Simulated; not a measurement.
# CH5NO2Si: the cost of one run

Program: the Python package of the program. The levels of theory stand in the script. These are calculated values, not measurements.

### 1 The structure

Bond lengths: N1–Si2 1.628 Å, Si2–O3 1.634 Å, Si2–C4 1.821 Å, Si2–O5 1.669 Å, C4–O5 1.474 Å, N1–H6 1.014 Å, N1–H7 1.057 Å, O3–H8 0.902 Å, C4–H9 1.051 Å, C4–H10 1.027 Å. Angles (14 of 17 angles, heavy atoms first): N1–Si2–O3 107.7°, N1–Si2–C4 123.1°, N1–Si2–O5 103.2°, O3–Si2–C4 125.7°, O3–Si2–O5 104.1°, C4–Si2–O5 49.7°, Si2–C4–O5 59.8°, Si2–O5–C4 70.5°, Si2–N1–H6 111.9°, Si2–N1–H7 107.0°, Si2–O3–H8 114.5°, Si2–C4–H9 114.6°, Si2–C4–H10 118.0°, O5–C4–H9 112.9°.

The script holds or builds the structure itself.

### 2 The script

Contents of ch5no2si.py:

```python
# -*- coding: utf-8 -*-
from pathlib import Path

import dft as az
import numpy as np

BASIS = "cc-pVDZ"

GEOMETRY = """
N     0.14300    1.36140    0.96880
Si    0.33800   -0.12220    0.32650
O    -0.31960   -1.20160    1.36190
C     0.65540   -0.40500   -1.44400
O    -0.71040   -0.11470   -0.97180
H    -0.19560    1.31810    1.92390
H    -0.68050    1.80510    0.47700
H    -1.05320   -1.62140    1.04750
H     0.79110   -1.41330   -1.70940
H     1.11500    0.34240   -1.97750
"""

geometry = az.Crystal.molecule()
for line in GEOMETRY.strip().splitlines():
    symbol, *xyz = line.split()
    geometry = geometry.atom(symbol, [float(v) for v in xyz])

model = geometry.calculation().basis(gaussian=BASIS)

print("functional    E (Ha)        dipole (D)   HOMO (eV)  LUMO (eV)")
for name in ["hf", "pbe", "lda", "hse06", "b3lyp", "revpbe"]:
    rep = model.functional(name).forces().orbitals().run(threads=1, backend="cpu", runs_dir="runs").report
    lines = Path(rep["orbitals_path"]).read_text().splitlines()
    field_of = lambda key: [line.split("=")[1].strip() for line in lines if line.startswith(key)]
    orbitals = [(27.211386 * float(e), s, float(n)) for e, s, n in zip(field_of("Ene="), field_of("Spin="), field_of("Occup="))]
    homo = max(e for e, _, n in orbitals if n > 0.5)
    lumo = min(e for e, _, n in orbitals if n < 0.5)
    dipole = 4.803205 * np.linalg.norm(rep["charge_distribution"]["dipole_moment_e_ang"])
    print(f"{name:10s} {rep['free_energy_ev'] / 27.211386246:14.6f} {dipole:9.3f} {homo:11.3f} {lumo:10.3f}")
```

### 3 The input behind the calls

The package turns the script's settings into the engine's input (first run):

```yaml
crystal:
  periodic: [false, false, false]
  atoms:
    - { symbol: "N", position_ang: [0.143, 1.3614, 0.9688] }
    - { symbol: Si, position_ang: [0.338, -0.1222, 0.3265] }
    - { symbol: O, position_ang: [-0.3196, -1.2016, 1.3619] }
    - { symbol: C, position_ang: [0.6554, -0.405, -1.444] }
    - { symbol: O, position_ang: [-0.7104, -0.1147, -0.9718] }
    - { symbol: H, position_ang: [-0.1956, 1.3181, 1.9239] }
    - { symbol: H, position_ang: [-0.6805, 1.8051, 0.477] }
    - { symbol: H, position_ang: [-1.0532, -1.6214, 1.0475] }
    - { symbol: H, position_ang: [0.7911, -1.4133, -1.7094] }
    - { symbol: H, position_ang: [1.115, 0.3424, -1.9775] }
basis:
  gaussian:
    orbitals: cc-pVDZ
hamiltonian:
  xc: hf
output:
  orbitals: {}
  forces: true
```

### 4 Launch

On the command line:

```bash
python ch5no2si.py
```

What time and memory should one allow on 1 thread of Arm Neoverse V2, shared host?

About 18 s, with a peak of 0.27 GiB.
